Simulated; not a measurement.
# MnAl2: a trial structure relaxed, part 2 of 3

Aim: relax a trial structure of MnAl2 and see where it ends.

DFT PBE, scalar-relativistic, plane waves, PAW.

### Step 3. Rough relaxation on the coarse mesh

Contents of input.yaml:

```yaml
crystal:
  lattice:
    - [0.0, 2.98684493, 2.98684493]
    - [2.98684493, 0.0, 2.98684493]
    - [2.98684493, 2.98684493, 0.0]
  atoms:
    - { symbol: Mn, position: [0.0, 0.0, 0.0], spin: 4.0 }
    - { symbol: Al, position: [0.25, 0.25, 0.25] }
    - { symbol: Al, position: [0.75, 0.75, 0.75] }
basis:
  ecutwfc: 420
kpoints:
  mp_grid: { grid: [6, 6, 6] }
hamiltonian:
  xc: pbe
scf:
  occupations: { method: gaussian, width: 0.1 }
  lower_state_search: "off"
output:
  forces: true
  stress: true
  eigenvalues: true
  populations: true
magnetization:
  spin_polarized: true
relax:
  adjacent_minimum: "off"
  f_tol: 0.04
  max_steps: 70
  cell: { stress_tol: 0.4 }
```

Launch:

```console
$ dft run input.yaml --threads 1 --pin off --max-ram 2560MiB --backend cpu --events-out ev --progress --plain --runs-dir out
```

Log:

```text
Warning: RAYON_NUM_THREADS=1 ignored (pool sized by the plan → 1); use --threads N
Engine: dft, x86_64-unknown-linux-gnu
Pseudopotentials: kind: paw
Pseudopotential: Mn, paw, valence charge 15, recommended cutoff 420 eV (normal), Mn.paw
Pseudopotential: Al, paw, valence charge 3, recommended cutoff 420 eV (normal), Al.paw
Functional definition: PBE
  parameter kappa = 0.804
  parameter beta = 0.06672455060314922
  exchange = pbe_x(kappa = kappa, mu = beta*pi^2/3)
  correlation = pbe_c(beta = beta)
Crystal: 3 atoms, lattice volume = 53.293 Å³
Basis set: ecut = 420 eV, 1037 PW (Γ), exchange–correlation on 60×60×60 points (8 copies of the dense FFT grid, shifted against one another)
Bands: 17, of which v1, the nominal top of the filled ones, is band 11 counted from 1 (10 counted from 0)
Symmetry: 48 space group operations
Space group: Fm-3m (ITA 225), of the structure as read, at distance tolerance 3.8e-5 Å
Magnetic group: BNS 225.116 (UNI 1618), of the structure as read, at distance tolerance 3.8e-5 Å
k-points: 16 of 216
Non-local potential: Mn, projectors of the file, l = 0: 3, l = 1: 2, l = 2: 3, l = 3: 1
Non-local potential: Al, projectors of the file, l = 0: 2, l = 1: 2, l = 2: 1
PAW form: soft (Blöchl's): semilocal exchange-correlation on the pseudo side does not see the compensation charge
PAW one-centre angular grid: Mn, 590 points (default); XC on 64 Gauss nodes
PAW one-centre angular grid: Al, 110 points (default); XC on 64 Gauss nodes
Initial density: superposition of atomic densities (chi_scale 0.1, normalization cell)
Starting moments: Σ|m| = 4 μB on 1 of 3 sites
Initial wavefunctions: pseudopotential atomic-orbital guess
Functional: x = pbe(κ = 0.804, μ = 0.2195149727645171), c = pbe(β = 0.06672455060314922)
SCF iter   1: F=—  HF=-4973.784179 eV  |F-HF|=—  |Δ(HF+E_count)|=         —  Δρ=6.33e-2 (↑1.74e-2 ↓6.33e-2)  dr2=2.76e0  dr2_m=6.30e-1  M=2.952 μB ∫|m|=3.382 μB  β_m=0.30  ethr=3.10e-3  ⟨swp⟩=5.2  Hψ=2604  notcnv=0
preconditioner: auto → Kerker (q_TF=auto, 2.336 Å⁻¹)  [metal: Δε(μ)=0.092 eV  Ē_g=7.009 eV  σ=0.100 eV  W_gap=0.48  n_scr=14 (ndim 8)  ℏωp=18.3 eV  f_vac=0.000  D(μ)=2.38/eV (n_scr^D=14)]
spin=Collinear: Kerker preconditioning applied to the charge; magnetization (m = ρ↑ − ρ↓) channel mixes plain (no charge-response kernel on spin).
SCF iter   2: F=—  HF=-4973.567889 eV  |F-HF|=—  |Δ(HF+E_count)|=   2.16e-1  Δρ=4.05e-2 (↑4.05e-2 ↓2.11e-2)  dr2=3.82e-1  dr2_m=3.97e-1  M=3.249 μB ∫|m|=3.660 μB  β_m=0.30  ethr=3.10e-3  ⟨swp⟩=2.5  Hψ=1160  notcnv=0  defer=47
Mixer restart at iter 2: flushing history
spin-set hold released at iteration 2 (the charge has settled, or the pull on large starting moments outlasts its swing): the magnetisation degrees of freedom join the quasi-Newton model from the next iteration; the mixer history was flushed
SCF iter   3: F=—  HF=-4973.554290 eV  |F-HF|=—  |Δ(HF+E_count)|=   1.36e-2  Δρ=2.62e-2 (↑2.28e-2 ↓2.62e-2)  dr2=2.90e-1  dr2_m=2.57e-1  M=3.129 μB ∫|m|=3.568 μB  β_m=0.59  ethr=1.82e-3  ⟨swp⟩=2.3  Hψ=821  notcnv=0  defer=44
SCF iter   4: F=—  HF=-4973.554535 eV  |F-HF|=—  |Δ(HF+E_count)|=   2.45e-4  Δρ=2.05e-2 (↑2.05e-2 ↓9.59e-3)  dr2=1.16e-1  dr2_m=9.10e-2  M=3.061 μB ∫|m|=3.529 μB  β_m=0.79  ethr=1.38e-3  ⟨swp⟩=2.2  Hψ=741  notcnv=0  defer=45
SCF iter   5: F=—  HF=-4973.544849 eV  |F-HF|=—  |Δ(HF+E_count)|=   9.69e-3  Δρ=1.64e-3 (↑1.64e-3 ↓1.29e-3)  dr2=4.56e-3  dr2_m=6.54e-5  M=2.885 μB ∫|m|=3.389 μB  β_m=0.90  ethr=5.54e-4  ⟨swp⟩=3.0  Hψ=1085  notcnv=0  defer=47
SCF iter   6: F=—  HF=-4973.545374 eV  |F-HF|=—  |Δ(HF+E_count)|=   5.26e-4  Δρ=4.85e-4 (↑3.38e-4 ↓4.85e-4)  dr2=5.84e-4  dr2_m=7.23e-6  M=2.871 μB ∫|m|=3.367 μB  β_m=0.95  ethr=2.17e-5  ⟨swp⟩=1.9  Hψ=709  notcnv=0  defer=47
SCF iter   7: F=—  HF=-4973.545513 eV  |F-HF|=—  |Δ(HF+E_count)|=   1.38e-4  Δρ=3.71e-4 (↑3.71e-4 ↓2.53e-4)  dr2=2.07e-4  dr2_m=2.29e-6  M=2.868 μB ∫|m|=3.363 μB  β_m=0.95  ethr=2.78e-6  ⟨swp⟩=1.8  Hψ=587  notcnv=0  defer=45
SCF iter   8: F=—  HF=-4973.545512 eV  |F-HF|=—  |Δ(HF+E_count)|=   4.38e-7  Δρ=1.87e-4 (↑7.48e-5 ↓1.87e-4)  dr2=3.74e-5  dr2_m=1.98e-6  M=2.871 μB ∫|m|=3.365 μB  β_m=0.98  ethr=9.85e-7  ⟨swp⟩=2.3  Hψ=673  notcnv=0  defer=45
SCF iter   9: F=—  HF=-4973.545503 eV  |F-HF|=—  |Δ(HF+E_count)|=   9.47e-6  Δρ=9.00e-6 (↑9.00e-6 ↓7.43e-6)  dr2=5.73e-8  dr2_m=2.49e-8  M=2.871 μB ∫|m|=3.365 μB  β_m=0.97  ethr=1.78e-7  ⟨swp⟩=1.5  Hψ=565  notcnv=0  defer=45
iter 10 did not close the SCF: its close was put off until two iterations running show no level that it waits for move by more than its bar (scf_convergence_deferred on its scf_iter line)
SCF iter  10: F=-4973.545503 eV  HF=-4973.545503 eV  |F-HF|=4.45e-9  |Δ(HF+E_count)|=   1.03e-7  Δρ=5.85e-6 (↑5.85e-6 ↓2.27e-6)  dr2=1.33e-8  dr2_m=6.91e-9  M=2.871 μB ∫|m|=3.366 μB  β_m=0.99  ethr=2.73e-10  ⟨swp⟩=6.0  Hψ=2401  notcnv=0
iter 11 did not close the SCF: its close was put off until two iterations running show no level that it waits for move by more than its bar (scf_convergence_deferred on its scf_iter line)
SCF iter  11: F=-4973.545503 eV  HF=-4973.545503 eV  |F-HF|=2.65e-10  |Δ(HF+E_count)|=   9.65e-9  Δρ=1.72e-6 (↑8.24e-7 ↓1.72e-6)  dr2=7.99e-10  dr2_m=7.20e-10  M=2.871 μB ∫|m|=3.366 μB  β_m=0.99  ethr=6.31e-11  ⟨swp⟩=1.2  Hψ=1380  notcnv=0
SCF iter  12: F=-4973.545503 eV  HF=-4973.545503 eV  |F-HF|=4.63e-10  |Δ(HF+E_count)|=  2.75e-10  Δρ=4.91e-7 (↑4.91e-7 ↓4.49e-7)  dr2=4.85e-10  dr2_m=2.32e-12  M=2.871 μB ∫|m|=3.366 μB  ethr=3.80e-12  ⟨swp⟩=1.0  Hψ=1371  notcnv=0
SCF 1 converged in 12 iterations: F = -4973.545503 eV  dr2 = 4.85e-10
relax step   1: F+E_penalty+E_count = -4973.54550296 eV  Δ(F+E_penalty+E_count) = +0.000e0 eV  max|allowed force component| = 5.782e-18 eV/Å  Δτ_max = 0.0000 Å  P = -2.381 GPa  Ω = 53.293 Å³  (12 SCF iters, dr2 threshold 1.00e-7 eV, accepted)
Crystal: 3 atoms, lattice volume = 51.919 Å³
Basis set: ecut = 420 eV, 965 PW (Γ), exchange–correlation on 60×60×60 points (8 copies of the dense FFT grid, shifted against one another)
Initial density: handed on by an earlier stage of this run
Starting moments: Σ|m| = 4 μB on 1 of 3 sites; this step starts from the density that it was given
Initial wavefunctions: those handed on with the density
iter 1 solved again at ethr=8.22e-6 eV; its pass at ethr=3.10e-3 eV (dr2=1.73e-3 eV) is discarded
SCF iter   1: F=—  HF=-4973.557887 eV  |F-HF|=—  |Δ(HF+E_count)|=         —  Δρ=3.85e-3 (↑2.89e-3 ↓3.85e-3)  dr2=1.99e-3  dr2_m=5.30e-3  M=2.813 μB ∫|m|=3.305 μB  β_m=0.30  ethr=8.22e-6  ⟨swp⟩=1.4  Hψ=3064  notcnv=0
preconditioner: auto → Kerker (q_TF=auto, 2.346 Å⁻¹)  [metal: Δε(μ)=0.025 eV  Ē_g=6.838 eV  σ=0.100 eV  W_gap=0.14  n_scr=14 (ndim 8)  ℏωp=18.6 eV  f_vac=0.000  D(μ)=2.10/eV (n_scr^D=14)]
spin=Collinear: Kerker preconditioning applied to the charge; magnetization (m = ρ↑ − ρ↓) channel mixes plain (no charge-response kernel on spin).
SCF iter   2: F=—  HF=-4973.558244 eV  |F-HF|=—  |Δ(HF+E_count)|=   3.58e-4  Δρ=2.84e-3 (↑2.84e-3 ↓2.48e-3)  dr2=5.48e-4  dr2_m=3.28e-3  M=2.809 μB ∫|m|=3.301 μB  β_m=0.65  ethr=8.22e-6  ⟨swp⟩=1.2  Hψ=565  notcnv=0
SCF iter   3: F=—  HF=-4973.560234 eV  |F-HF|=—  |Δ(HF+E_count)|=   1.99e-3  Δρ=3.63e-3 (↑1.34e-3 ↓3.63e-3)  dr2=1.29e-2  dr2_m=7.59e-4  M=2.774 μB ∫|m|=3.272 μB  β_m=0.19  ethr=2.61e-6  ⟨swp⟩=2.0  Hψ=1026  notcnv=0  recentre
SCF iter   4: F=—  HF=-4973.558695 eV  |F-HF|=—  |Δ(HF+E_count)|=   1.54e-3  Δρ=1.85e-3 (↑1.85e-3 ↓1.50e-3)  dr2=2.55e-4  dr2_m=1.30e-3  M=2.797 μB ∫|m|=3.291 μB  β_m=0.51  ethr=2.61e-6  ⟨swp⟩=2.0  Hψ=1035  notcnv=0
SCF iter   5: F=—  HF=-4973.558978 eV  |F-HF|=—  |Δ(HF+E_count)|=   2.84e-4  Δρ=5.38e-5 (↑4.63e-5 ↓5.38e-5)  dr2=3.09e-6  dr2_m=7.85e-7  M=2.775 μB ∫|m|=3.269 μB  β_m=0.75  ethr=1.21e-6  ⟨swp⟩=2.4  Hψ=868  notcnv=0
SCF iter   6: F=—  HF=-4973.558981 eV  |F-HF|=—  |Δ(HF+E_count)|=   2.82e-6  Δρ=3.22e-5 (↑3.22e-5 ↓2.34e-5)  dr2=1.84e-6  dr2_m=3.73e-8  M=2.776 μB ∫|m|=3.269 μB  β_m=0.88  ethr=1.47e-8  ⟨swp⟩=2.1  Hψ=759  notcnv=0
SCF iter   7: F=—  HF=-4973.558982 eV  |F-HF|=—  |Δ(HF+E_count)|=   6.30e-7  Δρ=2.09e-5 (↑2.09e-5 ↓1.94e-5)  dr2=9.45e-7  dr2_m=2.24e-9  M=2.775 μB ∫|m|=3.268 μB  β_m=0.94  ethr=8.76e-9  ⟨swp⟩=2.2  Hψ=738  notcnv=0
SCF iter   8: F=-4973.558982 eV  HF=-4973.558982 eV  |F-HF|=1.23e-9  |Δ(HF+E_count)|=   3.76e-9  Δρ=4.70e-6 (↑4.70e-6 ↓2.51e-6)  dr2=3.19e-8  dr2_m=2.03e-9  M=2.775 μB ∫|m|=3.268 μB  ethr=1.43e-9  ⟨swp⟩=2.7  Hψ=1640  notcnv=0
SCF 2 converged in 8 iterations: F = -4973.558982 eV  dr2 = 3.19e-8
relax step   2: F+E_penalty+E_count = -4973.55898166 eV  Δ(F+E_penalty+E_count) = -1.348e-2 eV  max|allowed force component| = 5.435e-17 eV/Å  Δτ_max = 0.0000 Å  P = -0.606 GPa  Ω = 51.919 Å³  energy of the carried Pulay correction = +4.015e-4 eV  (8 SCF iters, dr2 threshold 3.00e-7 eV, accepted)
Crystal: 3 atoms, lattice volume = 51.466 Å³
iter 1 solved again at ethr=9.57e-7 eV; its pass at ethr=3.10e-3 eV (dr2=2.01e-4 eV) is discarded
SCF iter   1: F=—  HF=-4973.559786 eV  |F-HF|=—  |Δ(HF+E_count)|=         —  Δρ=1.23e-3 (↑9.24e-4 ↓1.23e-3)  dr2=2.21e-4  dr2_m=5.36e-4  M=2.760 μB ∫|m|=3.249 μB  β_m=0.30  ethr=9.57e-7  ⟨swp⟩=2.0  Hψ=3081  notcnv=0
preconditioner: auto → Kerker (q_TF=auto, 2.350 Å⁻¹)  [metal: Δε(μ)=0.072 eV  Ē_g=6.859 eV  σ=0.100 eV  W_gap=0.38  n_scr=14 (ndim 8)  ℏωp=18.7 eV  f_vac=0.000  D(μ)=1.94/eV (n_scr^D=14)]
spin=Collinear: Kerker preconditioning applied to the charge; magnetization (m = ρ↑ − ρ↓) channel mixes plain (no charge-response kernel on spin).
SCF iter   2: F=—  HF=-4973.559820 eV  |F-HF|=—  |Δ(HF+E_count)|=   3.36e-5  Δρ=9.08e-4 (↑9.08e-4 ↓7.83e-4)  dr2=6.40e-5  dr2_m=3.26e-4  M=2.759 μB ∫|m|=3.248 μB  β_m=0.65  ethr=9.57e-7  ⟨swp⟩=1.1  Hψ=548  notcnv=0
SCF iter   3: F=—  HF=-4973.560014 eV  |F-HF|=—  |Δ(HF+E_count)|=   1.94e-4  Δρ=1.13e-3 (↑4.39e-4 ↓1.13e-3)  dr2=1.29e-3  dr2_m=6.86e-5  M=2.749 μB ∫|m|=3.240 μB  β_m=0.19  ethr=3.05e-7  ⟨swp⟩=2.0  Hψ=879  notcnv=0  recentre
SCF iter   4: F=—  HF=-4973.559861 eV  |F-HF|=—  |Δ(HF+E_count)|=   1.53e-4  Δρ=5.86e-4 (↑5.86e-4 ↓4.81e-4)  dr2=3.03e-5  dr2_m=1.29e-4  M=2.756 μB ∫|m|=3.245 μB  β_m=0.52  ethr=3.05e-7  ⟨swp⟩=2.0  Hψ=873  notcnv=0
SCF iter   5: F=—  HF=-4973.559886 eV  |F-HF|=—  |Δ(HF+E_count)|=   2.56e-5  Δρ=1.87e-5 (↑1.43e-5 ↓1.87e-5)  dr2=4.16e-7  dr2_m=7.50e-8  M=2.750 μB ∫|m|=3.239 μB  β_m=0.76  ethr=1.44e-7  ⟨swp⟩=2.3  Hψ=855  notcnv=0
SCF iter   6: F=-4973.559886 eV  HF=-4973.559886 eV  |F-HF|=1.25e-8  |Δ(HF+E_count)|=   2.57e-7  Δρ=9.05e-6 (↑9.05e-6 ↓7.68e-6)  dr2=1.93e-7  dr2_m=1.57e-9  M=2.750 μB ∫|m|=3.239 μB  ethr=1.43e-9  ⟨swp⟩=4.9  Hψ=2187  notcnv=0
SCF 3 converged in 6 iterations: F = -4973.559886 eV  dr2 = 1.93e-7
relax step   3: F+E_penalty+E_count = -4973.55988649 eV  Δ(F+E_penalty+E_count) = -9.048e-4 eV  max|allowed force component| = 2.506e-17 eV/Å  Δτ_max = 0.0000 Å  P = +0.069 GPa  Ω = 51.466 Å³  energy of the carried Pulay correction = +5.362e-4 eV  (6 SCF iters, dr2 threshold 3.00e-7 eV, accepted)
Initial wavefunctions: pseudopotential atomic-orbital guess (no wavefunctions were taken with the density)
iter 1 solved again at ethr=1.12e-7 eV; its pass at ethr=3.10e-3 eV (dr2=2.35e-5 eV) is discarded
SCF iter   1: F=—  HF=-4973.559397 eV  |F-HF|=—  |Δ(HF+E_count)|=         —  Δρ=2.61e-5 (↑1.72e-5 ↓2.61e-5)  dr2=2.34e-7  dr2_m=7.39e-8  M=2.750 μB ∫|m|=3.239 μB  β_m=0.30  ethr=1.12e-7  ⟨swp⟩=3.0  Hψ=4206  notcnv=0
preconditioner: auto → Kerker (q_TF=auto, 2.350 Å⁻¹)  [metal: Δε(μ)=0.071 eV  Ē_g=6.852 eV  σ=0.100 eV  W_gap=0.38  n_scr=14 (ndim 8)  ℏωp=18.7 eV  f_vac=0.000  D(μ)=1.91/eV (n_scr^D=14)]
spin=Collinear: Kerker preconditioning applied to the charge; magnetization (m = ρ↑ − ρ↓) channel mixes plain (no charge-response kernel on spin).
SCF iter   2: F=—  HF=-4973.559396 eV  |F-HF|=—  |Δ(HF+E_count)|=   5.59e-7  Δρ=1.87e-5 (↑1.62e-5 ↓1.87e-5)  dr2=2.28e-7  dr2_m=4.30e-8  M=2.750 μB ∫|m|=3.239 μB  β_m=0.65  ethr=1.11e-9  ⟨swp⟩=1.8  Hψ=697  notcnv=0
SCF iter   3: F=—  HF=-4973.559397 eV  |F-HF|=—  |Δ(HF+E_count)|=   3.46e-7  Δρ=2.68e-5 (↑1.80e-5 ↓2.68e-5)  dr2=1.01e-6  dr2_m=1.21e-8  M=2.750 μB ∫|m|=3.238 μB  β_m=0.46  ethr=1.09e-9  ⟨swp⟩=2.1  Hψ=745  notcnv=0  recentre
SCF iter   4: F=—  HF=-4973.559397 eV  |F-HF|=—  |Δ(HF+E_count)|=   9.70e-8  Δρ=5.84e-6 (↑2.02e-6 ↓5.84e-6)  dr2=4.22e-8  dr2_m=3.30e-9  M=2.750 μB ∫|m|=3.238 μB  β_m=0.73  ethr=1.09e-9  ⟨swp⟩=2.4  Hψ=796  notcnv=0
SCF iter   5: F=—  HF=-4973.559397 eV  |F-HF|=—  |Δ(HF+E_count)|=   8.38e-9  Δρ=1.18e-6 (↑1.10e-6 ↓1.18e-6)  dr2=2.87e-9  dr2_m=9.10e-12  M=2.750 μB ∫|m|=3.238 μB  β_m=0.87  ethr=2.01e-10  ⟨swp⟩=2.0  Hψ=682  notcnv=0
SCF iter   6: F=-4973.559397 eV  HF=-4973.559397 eV  |F-HF|=9.58e-10  |Δ(HF+E_count)|=  8.05e-10  Δρ=1.10e-6 (↑6.25e-7 ↓1.10e-6)  dr2=1.47e-9  dr2_m=3.63e-11  M=2.750 μB ∫|m|=3.238 μB  ethr=9.14e-12  ⟨swp⟩=3.6  Hψ=1397  notcnv=0
SCF 4 converged in 6 iterations: F = -4973.559397 eV  dr2 = 1.47e-9
relax step   4: F+E_penalty+E_count = -4973.55939664 eV  Δ(F+E_penalty+E_count) = +4.898e-4 eV  max|allowed force component| = 2.930e-17 eV/Å  Δτ_max = 0.0000 Å  P = +0.059 GPa  Ω = 51.466 Å³  stress off target by 5.88e-2 GPa  SCF on the basis re-selected at this cell (its energy is not comparable with the rows above)  (6 SCF iters)
basis re-selected at this cell: Δ(F+E_penalty+E_count) = +4.898e-4 eV, ΔP = -0.011 GPa vs the last step (what re-selecting the basis moved, of the pressure what is left beyond the Pulay correction that the steps carried, after the strain that the cell walked since its last selection, with what the two solves' SCF thresholds leave and, on support functions, any second-order correction that the steps lacked; it is no measure of the basis error at this ecutwfc). This SCF's stress stands 5.88e-2 GPa from its target on what of the cell is left free (relax.cell.stress_tol is 4.00e-1 GPa) and its largest allowed force component is 2.93e-17 eV/Å (relax.f_tol is 4.00e-2 eV/Å): within both
SCF converged after 6 iterations
Magnetization: 2.7503 μB (11.8751 up, 9.1249 down)
Absolute magnetization: 3.2395 μB (∫|ρ↑−ρ↓|, with the PAW one-centre terms)
Spin contamination: 0.1749 ħ² per cell (⟨S²⟩ above its minimum at these occupations)
Per-site moments (μB) at R_I (Å): [(2.730460777489354, 1.0546707733787373), (-0.0528966866281734, 1.0546707733787373), (-0.0528966866281733, 1.0546707733787373)]
Free energy (F): -4973.559397 eV
Harris-Foulkes:  -4973.559397 eV  (|F-HF|=9.58e-10)
Internal energy: -4973.549848 eV  (E = F + TS)
E sigma→0 (E₀):  -4973.554623 eV
Entropy (-TS):   -0.009548 eV (-3.183 meV/atom)
Fermi energy:    8.420603 eV
--- Per-component energies (eV) ---
  E_band       = -305.242790
  E_kinetic    = 350.664403
  E_local      = -2794.127121  (includes V_loc(G=0)·N_el)
  E_nonlocal   = 265.159715
  E_hartree    = 1192.422609
  E_xc         = -192.346921
  E_vxc        = -202.327777  (∫ρ·V_xc dr)
  E_paw        = -2236.885446  (= ΣΔE_a)
  E_vpaw       = -309.459576  (= ΣTr[D̂ρ^β])
  E_aug_tail   = -0.000014  (compensation charges beyond the density's cutoff)
  E_ewald      = -1558.437073
  E_smearing   = -0.009548  (= −TS)
  E_closure    = 0.000000  (closes the sum)
  Σ components = -4973.559397   (vs F -4973.559397, Δ=0.00e0)
--- Forces (eV/Å), atoms counted from 1 ---
  atom   1  Mn     0.00000000    -0.00000000     0.00000000
  atom   2  Al    -0.00000000     0.00000000     0.00000000
  atom   3  Al     0.00000000    -0.00000000    -0.00000000
  max |Σ_I F_I| component: 9.25e-18 eV/Å
--- Stress (GPa, compression-positive) ---
        0.058752       0.000000       0.000000
        0.000000       0.058752      -0.000000
        0.000000      -0.000000       0.058752
  P = ⅓ Tr σ = 0.0588 GPa (0.588 kbar)
--- Band table (eV; the first three rows and the last of 32) ---
  k-point 0 ↑: bands = ["-71.8783", "-40.6463", "-40.6463", "-40.6463", "-0.7922", "5.4903", "5.4903", "5.4903", "6.3406", "6.3406", "12.1095", "12.1095", "12.1095", "12.1314", "12.6613", "12.6613", "12.6613"]
  k-point 1 ↑: bands = ["-71.8783", "-40.6467", "-40.6464", "-40.6464", "-0.4356", "5.1615", "5.5795", "5.5795", "6.3156", "6.3156", "9.2912", "11.1143", "11.1143", "12.3575", "13.5485", "13.5485", "14.5409"]
  k-point 2 ↑: bands = ["-71.8783", "-40.6475", "-40.6465", "-40.6465", "0.5977", "4.0831", "5.6835", "5.6835", "6.4104", "6.4104", "7.1629", "10.1083", "10.1083", "12.7104", "12.8421", "12.8421", "13.8191"]
  k-point 15 ↓: bands = ["-68.9628", "-37.7865", "-37.7859", "-37.7855", "3.2761", "4.2554", "4.4729", "5.7798", "7.9758", "8.5694", "8.6813", "9.2175", "9.8169", "12.7769", "13.6491", "14.9527", "16.9695"]
--- Relaxed structure (3 steps of the walk, 3 accepted, 1 SCFs on fresh bases) ---
  F+E_penalty+E_count = -4973.55939664 eV   max|allowed force component| = 2.930e-17 eV/Å   (the final SCF, on the basis selected at the relaxed cell)
  cell:  # Å, volume = 51.4656 Å³
    - [3.0572232197373543e-34, 2.9523125086867625, 2.9523125086867625]
    - [2.9523125086867625, -7.643058049343386e-35, 2.9523125086867625]
    - [2.9523125086867625, 2.9523125086867625, -5.09537203289559e-35]
  atoms:
    - { symbol: Mn, position: [6.654020389667856e-34, -9.909385681248293e-34, -3.6718012917413475e-34] }
    - { symbol: Al, position: [0.25, 0.25, 0.25] }
    - { symbol: Al, position: [0.75, 0.75, 0.75] }
--- Löwdin populations: 3 sites ---
  site symbol       q [e]    m [muB]
     0     Mn     14.5023     3.0021
     1     Al      3.1821    -0.1434
     2     Al      3.1821    -0.1434
  spilling = 0.006352 (of n_electrons = 21.000000)
```

Wall time 11 s (1 thread of Intel Xeon at 2.70GHz, shared host); peak memory 0.35 GiB.

The steps of the relaxation:

```
step  energy from step 1 (eV/cell)  largest force component (eV/Å)  pressure (GPa)  volume (Å³)
   1                        0.0000                          0.0000           -2.38        53.29
   2                       -0.0135                          0.0000           -0.61        51.92
   3                       -0.0144                          0.0000            0.07        51.47
   4                       -0.0139                          0.0000            0.06        51.47
```

Step 1 is the start. Step 4 repeats the geometry before it on a plane-wave basis chosen anew for that cell, so its energy need not be comparable with the rows above.

Lengths and angles in the start's conventional setting:

|  | before | after | change |
| --- | --- | --- | --- |
| a (Å) | 5.974 | 5.905 | -1.2 % |
| b (Å) | 5.974 | 5.905 | -1.2 % |
| c (Å) | 5.974 | 5.905 | -1.2 % |
| volume (Å³/atom) | 17.76 | 17.16 | -3.4 % |
| shortest distance (Å) | 2.587 | 2.557 | -1.2 % |
| space group (0.01 Å) | Fm-3m | Fm-3m | same |

Forces and stress were held to the start's 48 operations: a distortion of lower symmetry was not tested.

Site by site:

```
atom  moment in the atom's sphere (μB)  Löwdin electrons
 Mn1                              2.73             14.50
 Al2                             -0.05              3.18
 Al3                             -0.05              3.18
```

[end of part 2 of 3]
